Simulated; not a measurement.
# Lutetium, beta-Sn type under PBE: structure, energy and stiffness

The plan for lutetium in the beta-Sn type structure: relax it, solve it on a dense k-mesh, switch on spin-orbit coupling, then scale the cell to 7 volumes from 88 to 112 % of the relaxed one and try a fit of the equation of state. The k-meshes are 11×11×7 for the relaxation; 18×18×12 for the dense run; 11×11×7 for spin-orbit coupling; 12×12×8 for the volumes.

Method: DFT PBE, plane waves (420 eV) with PAW, scalar-relativistic.

## Step 1: The structure to begin with

Symmetry: I4_1/amd, No. 141, tetragonal system. Conventional cell: a = 6.099 Å, b = 6.099 Å, c = 3.330 Å, α = 90.00°, β = 90.00°, γ = 90.00°. Lu (site symmetry -4m2) has 6 Lu at 3.16 to 3.33 Å as nearest neighbours.

Coordinates:

```cif
data_structure
_symmetry_space_group_name_H-M 'P 1'
_symmetry_Int_Tables_number 1
_cell_length_a 4.6231
_cell_length_b 4.6231
_cell_length_c 4.6231
_cell_angle_alpha 97.454
_cell_angle_beta 97.454
_cell_angle_gamma 137.779
_cell_volume 61.94
loop_
_atom_site_label
_atom_site_type_symbol
_atom_site_fract_x
_atom_site_fract_y
_atom_site_fract_z
_atom_site_occupancy
Lu1 Lu 0.00000 0.00000 0.00000 1
Lu2 Lu 0.75000 0.25000 0.50000 1
```

## Step 2: Relaxation of the cell

Input file input.yaml:

```yaml
crystal:
  lattice:
    - [-3.0496157939, 3.0496157939, 1.6650902234]
    - [3.0496157939, -3.0496157939, 1.6650902234]
    - [3.0496157939, 3.0496157939, -1.6650902234]
  atoms:
    - { symbol: Lu, position: [0.0, 0.0, 0.0] }
    - { symbol: Lu, position: [0.75, 0.25, 0.5] }
hamiltonian:
  xc: pbe
  pseudopotentials:
    kind: paw
    paw:
      Lu: "pseudopotentials/Lu.paw"
basis:
  ecutwfc: 420
  fft_grid_basis: typed
kpoints:
  mp_grid: { grid: [11, 11, 7], shift: [0, 0, 0] }
magnetization:
  spin_polarized: false
scf:
  occupations: { method: fermi_dirac, width: 0.1 }
relax:
  max_steps: 60
  f_tol: 0.01
  cell: {}
```

Started as:

```sh
$ dft run input.yaml --threads 1 --pin off --max-ram 3584MiB --backend cpu --events-out ev --progress --plain --runs-dir out
```

What it wrote:

```text
Warning: crystal.symmetry: narrowed to the stabiliser of the k-point mesh — unitary ops 16 → 4; excluded 12 operations that carry a point of the 11×11×7 mesh (shift [0, 0, 0]) off the mesh (the run samples exactly the mesh kpoints.mp_grid names, as under crystal.symmetry.detect: false, and its converged state has the mesh's symmetry, not the crystal's; ε∞, the Born charges and the force constants of a linear response (`dielectric:` by the response, `phonons.method: dfpt`) are averaged over those of the crystal's operations that the state keeps within a tolerance, where `mesh_tensors`, `unaveraged_element` or `gamma_mean_max_change_ev_ang2` stands beside them; a row that `dielectric.field_direction` solves alone is averaged likewise, with nothing beside; a Γ-centred mesh of equal divisions is mapped onto itself by every operation and keeps the whole group, as does a half-shifted one under kpoints.further_shifts: images)
band count auto-derived: 31 (N_el = 50.0; filled up to band 25; 30 by the electrons, moments and atoms)
Engine: dft, x86_64-unknown-linux-gnu
Pseudopotentials: kind: paw
Pseudopotential: Lu, paw, valence charge 25, recommended cutoff 420 eV (normal), <dir>
Functional definition: PBE
  parameter kappa = 0.804
  parameter beta = 0.06672455060314922
  exchange = pbe_x(kappa = kappa, mu = beta*pi^2/3)
  correlation = pbe_c(beta = beta)
Crystal: 2 atoms, lattice volume = 61.942 Å³
Basis set: ecut = 420 eV, 1229 PW (Γ), exchange–correlation on 64×64×64 points (8 copies of the dense FFT grid, shifted against one another)
Bands: 31, of which v1, the nominal top of the filled ones, is band 25 counted from 1 (24 counted from 0)
Symmetry: 4 space group operations
k-points: 234 of 847
Non-local potential: Lu, projectors of the file, l = 0: 3, l = 1: 2, l = 2: 2, l = 3: 3
PAW form: soft (Blöchl's): semilocal exchange-correlation on the pseudo side does not see the compensation charge
PAW one-centre angular grid: Lu, 590 points (default); XC on 64 Gauss nodes
Initial density: superposition of atomic densities (neutral atoms: chi_scale 0, normalization atom), corrected by the library's trained network
Initial wavefunctions: pseudopotential atomic-orbital guess
Functional: x = pbe(κ = 0.804, μ = 0.2195149727645171), c = pbe(β = 0.06672455060314922)
SCF iter   1: F=—  HF=-29463.888264 eV  |F-HF|=—  |Δ(HF+E_count)|=         —  Δρ=2.65e-3  dr2=2.66e-3  ethr=1.77e-3  ⟨swp⟩=5.3  Hψ=30822  notcnv=0
preconditioner: auto → Kerker (q_TF=auto, 2.633 Å⁻¹)  [metal: Δε(μ)=0.004 eV  Ē_g=12.650 eV  σ=0.100 eV  W_gap=0.01  n_scr=16 (ndim 8)  ℏωp=32.0 eV  f_vac=0.000  D(μ)=3.09/eV (n_scr^D=36)]
SCF iter   2: F=—  HF=-29463.882447 eV  |F-HF|=—  |Δ(HF+E_count)|=   5.82e-3  Δρ=1.97e-3  dr2=2.04e-3  ethr=5.33e-6  ⟨swp⟩=3.2  Hψ=21011  notcnv=0
SCF iter   3: F=—  HF=-29463.880357 eV  |F-HF|=—  |Δ(HF+E_count)|=   2.09e-3  Δρ=1.04e-3  dr2=6.67e-4  ethr=4.08e-6  ⟨swp⟩=2.9  Hψ=17065  notcnv=0
SCF iter   4: F=—  HF=-29463.880261 eV  |F-HF|=—  |Δ(HF+E_count)|=   9.66e-5  Δρ=4.00e-4  dr2=1.02e-4  ethr=1.33e-6  ⟨swp⟩=2.0  Hψ=13111  notcnv=0
SCF iter   5: F=—  HF=-29463.880238 eV  |F-HF|=—  |Δ(HF+E_count)|=   2.28e-5  Δρ=7.61e-5  dr2=3.17e-6  ethr=2.04e-7  ⟨swp⟩=2.1  Hψ=12339  notcnv=0
SCF iter   6: F=—  HF=-29463.880240 eV  |F-HF|=—  |Δ(HF+E_count)|=   2.36e-6  Δρ=3.17e-5  dr2=1.98e-7  ethr=6.34e-9  ⟨swp⟩=2.8  Hψ=14302  notcnv=0
SCF iter   7: F=—  HF=-29463.880239 eV  |F-HF|=—  |Δ(HF+E_count)|=   1.03e-6  Δρ=1.50e-5  dr2=4.13e-8  ethr=2.00e-10  ⟨swp⟩=7.1  Hψ=41918  notcnv=0
SCF iter   8: F=-29463.880239 eV  HF=-29463.880239 eV  |F-HF|=1.75e-8  |Δ(HF+E_count)|=   1.52e-7  Δρ=4.04e-6  dr2=2.70e-9  ethr=8.25e-11  ⟨swp⟩=6.1  Hψ=36280  notcnv=0
SCF 1 converged in 8 iterations: F = -29463.880239 eV  dr2 = 2.70e-9
relax step   1: F+E_penalty+E_count = -29463.88023918 eV  Δ(F+E_penalty+E_count) = +0.000e0 eV  max|allowed force component| = 7.958e-5 eV/Å  Δτ_max = 0.0000 Å  P = -0.686 GPa  Ω = 61.942 Å³  (8 SCF iters, dr2 threshold 1.00e-7 eV, accepted)
Crystal: 2 atoms, lattice volume = 60.828 Å³
Basis set: ecut = 420 eV, 1181 PW (Γ), exchange–correlation on 64×64×64 points (8 copies of the dense FFT grid, shifted against one another)
Initial density: handed on by an earlier stage of this run
Initial wavefunctions: those handed on with the density
iter 1 solved again at ethr=2.10e-6 eV; its pass at ethr=3.10e-3 eV (dr2=1.05e-3 eV) is discarded
SCF iter   1: F=—  HF=-29463.888842 eV  |F-HF|=—  |Δ(HF+E_count)|=         —  Δρ=1.25e-3  dr2=1.22e-3  ethr=2.10e-6  ⟨swp⟩=4.1  Hψ=60684  notcnv=0
preconditioner: auto → Kerker (q_TF=auto, 2.641 Å⁻¹)  [metal: Δε(μ)=0.003 eV  Ē_g=12.656 eV  σ=0.100 eV  W_gap=0.01  n_scr=16 (ndim 8)  ℏωp=32.3 eV  f_vac=0.000  D(μ)=3.09/eV (n_scr^D=36)]
SCF iter   2: F=—  HF=-29463.888597 eV  |F-HF|=—  |Δ(HF+E_count)|=   2.45e-4  Δρ=7.65e-4  dr2=5.34e-4  ethr=2.10e-6  ⟨swp⟩=2.0  Hψ=10683  notcnv=0
SCF iter   3: F=—  HF=-29463.888574 eV  |F-HF|=—  |Δ(HF+E_count)|=   2.36e-5  Δρ=4.03e-4  dr2=9.39e-5  ethr=1.07e-6  ⟨swp⟩=3.0  Hψ=16092  notcnv=0
SCF iter   4: F=—  HF=-29463.888446 eV  |F-HF|=—  |Δ(HF+E_count)|=   1.28e-4  Δρ=1.72e-4  dr2=1.22e-5  ethr=1.88e-7  ⟨swp⟩=3.1  Hψ=18366  notcnv=0
SCF iter   5: F=—  HF=-29463.888446 eV  |F-HF|=—  |Δ(HF+E_count)|=   8.12e-7  Δρ=4.84e-5  dr2=2.00e-6  ethr=2.45e-8  ⟨swp⟩=2.8  Hψ=16531  notcnv=0
SCF iter   6: F=—  HF=-29463.888445 eV  |F-HF|=—  |Δ(HF+E_count)|=   1.10e-6  Δρ=2.27e-5  dr2=4.49e-7  ethr=3.99e-9  ⟨swp⟩=2.2  Hψ=13522  notcnv=0
SCF iter   7: F=-29463.888445 eV  HF=-29463.888445 eV  |F-HF|=9.73e-8  |Δ(HF+E_count)|=   1.91e-8  Δρ=1.60e-5  dr2=1.54e-7  ethr=4.00e-10  ⟨swp⟩=6.2  Hψ=38078  notcnv=0
SCF 2 converged in 7 iterations: F = -29463.888445 eV  dr2 = 1.54e-7
relax step   2: F+E_penalty+E_count = -29463.88844524 eV  Δ(F+E_penalty+E_count) = -8.206e-3 eV  max|allowed force component| = 1.481e-3 eV/Å  Δτ_max = 0.0001 Å  P = +0.069 GPa  Ω = 60.828 Å³  energy of the carried Pulay correction = +2.820e-4 eV  (7 SCF iters, dr2 threshold 2.00e-7 eV, accepted)
Crystal: 2 atoms, lattice volume = 60.945 Å³
iter 1 solved again at ethr=7.05e-8 eV; its pass at ethr=3.10e-3 eV (dr2=3.52e-5 eV) is discarded
SCF iter   1: F=—  HF=-29463.888482 eV  |F-HF|=—  |Δ(HF+E_count)|=         —  Δρ=9.93e-5  dr2=6.91e-6  ethr=7.05e-8  ⟨swp⟩=4.1  Hψ=51905  notcnv=0
preconditioner: auto → Kerker (q_TF=auto, 2.640 Å⁻¹)  [metal: Δε(μ)=0.003 eV  Ē_g=12.667 eV  σ=0.100 eV  W_gap=0.01  n_scr=16 (ndim 8)  ℏωp=32.3 eV  f_vac=0.000  D(μ)=3.10/eV (n_scr^D=36)]
SCF iter   2: F=—  HF=-29463.888482 eV  |F-HF|=—  |Δ(HF+E_count)|=   9.22e-7  Δρ=5.84e-5  dr2=2.98e-6  ethr=1.38e-8  ⟨swp⟩=2.0  Hψ=11417  notcnv=0
SCF iter   3: F=—  HF=-29463.888482 eV  |F-HF|=—  |Δ(HF+E_count)|=   1.96e-7  Δρ=3.02e-5  dr2=7.16e-7  ethr=5.96e-9  ⟨swp⟩=2.1  Hψ=11605  notcnv=0
SCF iter   4: F=—  HF=-29463.888482 eV  |F-HF|=—  |Δ(HF+E_count)|=   4.74e-7  Δρ=1.37e-5  dr2=7.66e-8  ethr=1.43e-9  ⟨swp⟩=3.7  Hψ=18876  notcnv=0
SCF iter   5: F=-29463.888482 eV  HF=-29463.888482 eV  |F-HF|=2.54e-8  |Δ(HF+E_count)|=   1.05e-8  Δρ=7.28e-6  dr2=2.79e-8  ethr=7.90e-11  ⟨swp⟩=7.0  Hψ=41722  notcnv=0
SCF 3 converged in 5 iterations: F = -29463.888482 eV  dr2 = 2.79e-8
relax step   3: F+E_penalty+E_count = -29463.88848173 eV  Δ(F+E_penalty+E_count) = -3.649e-5 eV  max|allowed force component| = 1.986e-4 eV/Å  Δτ_max = 0.0005 Å  P = +0.007 GPa  Ω = 60.945 Å³  energy of the carried Pulay correction = +2.525e-4 eV  (5 SCF iters, dr2 threshold 3.95e-8 eV, accepted)
Initial wavefunctions: pseudopotential atomic-orbital guess (no wavefunctions were taken with the density)
iter 1 solved again at ethr=2.82e-7 eV; its pass at ethr=3.10e-3 eV (dr2=1.41e-4 eV) is discarded
SCF iter   1: F=—  HF=-29463.888248 eV  |F-HF|=—  |Δ(HF+E_count)|=         —  Δρ=3.42e-5  dr2=7.49e-8  ethr=2.82e-7  ⟨swp⟩=5.2  Hψ=61468  notcnv=0
eigensolver tolerance schedule: the retry pair's looser diagonalisation over-reported the residual by 1884.36 of it (diagonalisation noise at 0.21 of the residual, at the tolerance the schedule requests for it); recorded, not acted on — ethr = c·dr2/N_el stays at c = 1.0e-1
preconditioner: auto → Kerker (q_TF=auto, 2.640 Å⁻¹)  [metal: Δε(μ)=0.004 eV  Ē_g=12.666 eV  σ=0.100 eV  W_gap=0.01  n_scr=16 (ndim 8)  ℏωp=32.3 eV  f_vac=0.000  D(μ)=3.11/eV (n_scr^D=36)]
SCF iter   2: F=—  HF=-29463.888252 eV  |F-HF|=—  |Δ(HF+E_count)|=   3.76e-6  Δρ=2.28e-5  dr2=1.34e-7  ethr=1.50e-10  ⟨swp⟩=4.2  Hψ=24137  notcnv=0
SCF iter   3: F=—  HF=-29463.888252 eV  |F-HF|=—  |Δ(HF+E_count)|=   2.74e-8  Δρ=1.52e-5  dr2=2.61e-8  ethr=1.50e-10  ⟨swp⟩=3.3  Hψ=16085  notcnv=0
SCF iter   4: F=—  HF=-29463.888252 eV  |F-HF|=—  |Δ(HF+E_count)|=   3.14e-7  Δρ=4.01e-6  dr2=5.64e-9  ethr=5.21e-11  ⟨swp⟩=3.3  Hψ=16222  notcnv=0
SCF iter   5: F=—  HF=-29463.888252 eV  |F-HF|=—  |Δ(HF+E_count)|=   2.84e-9  Δρ=8.19e-7  dr2=3.70e-10  ethr=1.13e-11  ⟨swp⟩=3.0  Hψ=17249  notcnv=0
SCF iter   6: F=—  HF=-29463.888252 eV  |F-HF|=—  |Δ(HF+E_count)|=  1.20e-10  Δρ=3.12e-7  dr2=7.12e-11  ethr=1.00e-12  ⟨swp⟩=2.1  Hψ=12164  notcnv=0
SCF iter   7: F=-29463.888252 eV  HF=-29463.888252 eV  |F-HF|=3.64e-12  |Δ(HF+E_count)|=  2.18e-11  Δρ=7.15e-8  dr2=4.46e-12  ethr=1.00e-12  ⟨swp⟩=8.4  Hψ=51020  notcnv=0
SCF 4 converged in 7 iterations: F = -29463.888252 eV  dr2 = 4.46e-12
relax step   4: F+E_penalty+E_count = -29463.88825182 eV  Δ(F+E_penalty+E_count) = +2.299e-4 eV  max|allowed force component| = 1.619e-4 eV/Å  Δτ_max = 0.0000 Å  P = +0.003 GPa  Ω = 60.945 Å³  stress off target by 4.13e-2 GPa  SCF on the basis re-selected at this cell (its energy is not comparable with the rows above)  (7 SCF iters)
basis re-selected at this cell: Δ(F+E_penalty+E_count) = +2.299e-4 eV, ΔP = -0.004 GPa vs the last step (what re-selecting the basis moved, of the pressure what is left beyond the Pulay correction that the steps carried, after the strain that the cell walked since its last selection, with what the two solves' SCF thresholds leave and, on support functions, any second-order correction that the steps lacked; it is no measure of the basis error at this ecutwfc). This SCF's stress stands 4.13e-2 GPa from its target on what of the cell is left free (relax.cell.stress_tol is 5.00e-2 GPa) and its largest allowed force component is 1.62e-4 eV/Å (relax.f_tol is 1.00e-2 eV/Å): within both
SCF converged after 7 iterations
Free energy (F): -29463.888252 eV
Harris-Foulkes:  -29463.888252 eV  (|F-HF|=3.64e-12)
Internal energy: -29463.785642 eV  (E = F + TS)
E sigma→0 (E₀):  -29463.836947 eV
Entropy (-TS):   -0.102610 eV (-51.305 meV/atom)
Fermi energy:    12.987687 eV
--- Per-component energies (eV) ---
  E_band       = -58.469265
  E_kinetic    = 834.305918
  E_local      = -13830.872574  (includes V_loc(G=0)·N_el)
  E_nonlocal   = 1154.333138
  E_hartree    = 5797.224723
  E_xc         = -434.763287
  E_vxc        = -514.433224  (∫ρ·V_xc dr)
  E_paw        = -14749.089806  (= ΣΔE_a)
  E_vpaw       = 703.748137  (= ΣTr[D̂ρ^β])
  E_aug_tail   = 0.000072  (compensation charges beyond the density's cutoff)
  E_ewald      = -8234.923827
  E_smearing   = -0.102610  (= −TS)
  E_closure    = 0.000000  (closes the sum)
  Σ components = -29463.888252   (vs F -29463.888252, Δ=0.00e0)
--- Forces (eV/Å), atoms counted from 1 ---
  atom   1  Lu     0.00016195    -0.00016195    -0.00000000
  atom   2  Lu    -0.00016195     0.00016195     0.00000000
  max |Σ_I F_I| component: 0.00e0 eV/Å
--- Stress (GPa, compression-positive) ---
        0.006233       0.021975      -0.017042
        0.021975       0.006233      -0.017042
       -0.017042      -0.017042      -0.003108
  P = ⅓ Tr σ = 0.0031 GPa (0.031 kbar)
--- Relaxed structure (3 steps of the walk, 3 accepted, 1 SCFs on fresh bases) ---
  F+E_penalty+E_count = -29463.88825182 eV   max|allowed force component| = 1.619e-4 eV/Å   (the final SCF, on the basis selected at the relaxed cell)
  cell:  # Å, volume = 60.9454 Å³
    - [-3.055963849973083, 3.054896084891603, 1.6309110367191066]
    - [3.054896084891603, -3.055963849973083, 1.6309110367191066]
    - [3.0581187510205443, 3.0581187510205443, -1.632866650421532]
  atoms:
    - { symbol: Lu, position: [-6.580128933813376e-5, 6.580128933813378e-5, 0.0] }
    - { symbol: Lu, position: [0.7500658012893382, 0.24993419871066186, 0.4999999999999999] }
```

It took 2.6 min on 1 thread of Intel Xeon Platinum 8259CL at 2.50GHz (Skylake/Cascade Lake), shared host; peak memory 0.78 GiB.

The walk, from the log:

```
step  energy change (meV/atom)  largest force (eV/Å)  pressure (GPa)  volume (Å³/atom)
   1                      0.00                0.0001           -0.69            30.971
   2                     -4.10                0.0015            0.07            30.414
   3                     -4.12                0.0002            0.01            30.473
   4                     -4.01                0.0002            0.00            30.473
```

Steps that repeat a cell are solved on a basis chosen anew, so their changes of energy are no gain of the relaxation.

The cell of the run, before and after:

|  | before | after | change |
| --- | --- | --- | --- |
| a (Å) | 4.623 | 4.619 | -0.1 % |
| b (Å) | 4.623 | 4.619 | -0.1 % |
| c (Å) | 4.623 | 4.623 | +0.0 % |
| α (°) | 97.45 | 97.17 | -0.3 % |
| β (°) | 97.45 | 97.17 | -0.3 % |
| γ (°) | 137.78 | 138.64 | +0.6 % |
| volume (Å³/atom) | 30.971 | 30.473 | -1.6 % |
| shortest distance (Å) | 3.161 | 3.163 | +0.1 % |
| space group (spins left aside) | I4_1/amd | I4_1/amd | same |

## Step 3: Dense single point

Input file input.yaml:

```yaml
crystal:
  lattice:
    - [-3.05596385, 3.0548960849, 1.6309110367]
    - [3.0548960849, -3.05596385, 1.6309110367]
    - [3.058118751, 3.058118751, -1.6328666504]
  atoms:
    - { symbol: Lu, position: [0.9999341987, 6.58013e-05, 1.0] }
    - { symbol: Lu, position: [0.7500658013, 0.2499341987, 0.5] }
hamiltonian:
  xc: pbe
  pseudopotentials:
    kind: paw
    paw:
      Lu: "pseudopotentials/Lu.paw"
basis:
  ecutwfc: 420
  fft_grid_basis: typed
kpoints:
  mp_grid: { grid: [18, 18, 12], shift: [0, 0, 0] }
magnetization:
  spin_polarized: false
scf:
  occupations: { method: fermi_dirac, width: 0.1 }
```

Started as:

```sh
$ dft run input.yaml --threads 1 --pin off --max-ram 3584MiB --backend cpu --events-out ev --progress --plain --runs-dir out
```

What it wrote, shortened:

```text
band count auto-derived: 31 (N_el = 50.0; filled up to band 25; 30 by the electrons, moments and atoms)
[...]
Pseudopotentials: kind: paw
Pseudopotential: Lu, paw, valence charge 25, recommended cutoff 420 eV (normal), <dir>
Functional definition: PBE
[...]
Crystal: 2 atoms, lattice volume = 60.945 Å³
Basis set: ecut = 420 eV, 1181 PW (Γ)
Bands: 31, of which v1, the nominal top of the filled ones, is band 25 counted from 1 (24 counted from 0)
Symmetry: 4 space group operations
Space group: C2/c (ITA 15), of the structure as read, at distance tolerance 3.9e-5 Å
k-points: 1037 of 3888
[...]
SCF iter   1: F=—  HF=-29463.895647 eV  |F-HF|=—  |Δ(HF+E_count)|=         —  Δρ=2.69e-3  dr2=2.63e-3  ethr=1.77e-3  ⟨swp⟩=5.4  Hψ=137540  notcnv=0
[...]
SCF iter   8: F=-29463.887630 eV  HF=-29463.887630 eV  |F-HF|=7.90e-9  |Δ(HF+E_count)|=   1.66e-7  Δρ=3.12e-6  dr2=2.09e-9  ethr=8.32e-11  ⟨swp⟩=4.2  Hψ=104055  notcnv=0
[...]
SCF converged after 8 iterations
Free energy (F): -29463.887630 eV
[...]
E sigma→0 (E₀):  -29463.835573 eV
Entropy (-TS):   -0.104114 eV (-52.057 meV/atom)
Fermi energy:    12.984779 eV
[...]
```

Wall time 2.6 min (1 thread of Intel Xeon Platinum 8259CL at 2.50GHz (Skylake/Cascade Lake), shared host); peak memory 1.6 GiB.

## Step 4: A two-component run at the same geometry

Changes to input.yaml since step 3:

```diff
@@ -11,3 +11,3 @@
   pseudopotentials:
-    kind: paw
+    kind: paw_fr
     paw:
@@ -18,5 +18,6 @@
 kpoints:
-  mp_grid: { grid: [18, 18, 12], shift: [0, 0, 0] }
+  mp_grid: { grid: [11, 11, 7], shift: [0, 0, 0] }
 magnetization:
-  spin_polarized: false
+  noncollinear: true
+  spin_orbit: true
 scf:
```

Started as:

```sh
$ dft run input.yaml --threads 1 --pin off --max-ram 3584MiB --backend cpu --events-out ev --progress --plain --runs-dir out
```

What it wrote, shortened:

```text
band count auto-derived: 62 (N_el = 50.0; filled up to band 50; 60 by the electrons, moments and atoms)
[...]
Pseudopotentials: kind: paw_fr
Pseudopotential: Lu, paw_fr, valence charge 25, recommended cutoff 420 eV (normal), <dir>
Functional definition: PBE
[...]
non-collinear run that drives no moment, with spin-orbit: no starting moment large enough to seed its density (crystal.atoms[].spin), no starting occupations that ask for one, no magnetisation constraint and no magnetic field, so the semilocal B_xc is pinned to zero
Crystal: 2 atoms, lattice volume = 60.945 Å³
Basis set: ecut = 420 eV, 1181 PW (Γ)
Bands: 62, of which v1, the nominal top of the filled ones, is band 50 counted from 1 (49 counted from 0)
Symmetry: 4 space group operations + 4 with time reversal
Magnetic group: BNS 15.86 (UNI 93), of the structure as read, at distance tolerance 3.9e-5 Å
k-points: 234 of 847
[...]
spin=Noncollinear: Kerker preconditioning applied to the charge; magnetization (m_x, m_y, m_z) channels mix plain (no charge-response kernel on spin).
[...]
SCF iter   9: F=-29498.166002 eV  HF=-29498.166002 eV  |F-HF|=8.84e-10  |Δ(HF+E_count)|=   3.39e-8  Δρ=4.40e-6  dr2=1.03e-8  dr2_m=0.00e0 (ungated)  ethr=2.00e-10  |M|=0.00e0 ∫|m|=0.00e0 μB  |m|>n=0.0e0 m-floor=0.0e0 τ_xc=0.0e0  ⟨swp⟩=4.0  Hψ=23477  notcnv=0
[...]
SCF converged after 9 iterations
Magnetization: |M| = 0.0000 μB,  M = (+0.0000, +0.0000, +0.0000) μB
Absolute magnetization: 0.0000 μB (∫|m|)
  site 0: m = (+0.0000, +0.0000, +0.0000) μB, |m| = 0.0000 μB  (R = 1.30 Å)
  site 1: m = (+0.0000, +0.0000, +0.0000) μB, |m| = 0.0000 μB  (R = 1.30 Å)
Free energy (F): -29498.166002 eV
[...]
E sigma→0 (E₀):  -29498.114625 eV
Entropy (-TS):   -0.102755 eV (-51.377 meV/atom)
Fermi energy:    12.974935 eV
[...]
```

Wall time 3 min (1 thread of Intel Xeon Platinum 8259CL at 2.50GHz (Skylake/Cascade Lake), shared host); peak memory 1.4 GiB.

With and without spin-orbit coupling:

|  | scalar-relativistic | with spin-orbit coupling |
| --- | --- | --- |
| k-mesh | 18×18×12 | 11×11×7 |
| gap on the mesh | none (levels filled in part) | none (levels filled in part) |

The meshes differ, so small differences between the columns need not come from spin-orbit coupling.

(Continued in part 2 of 2.)
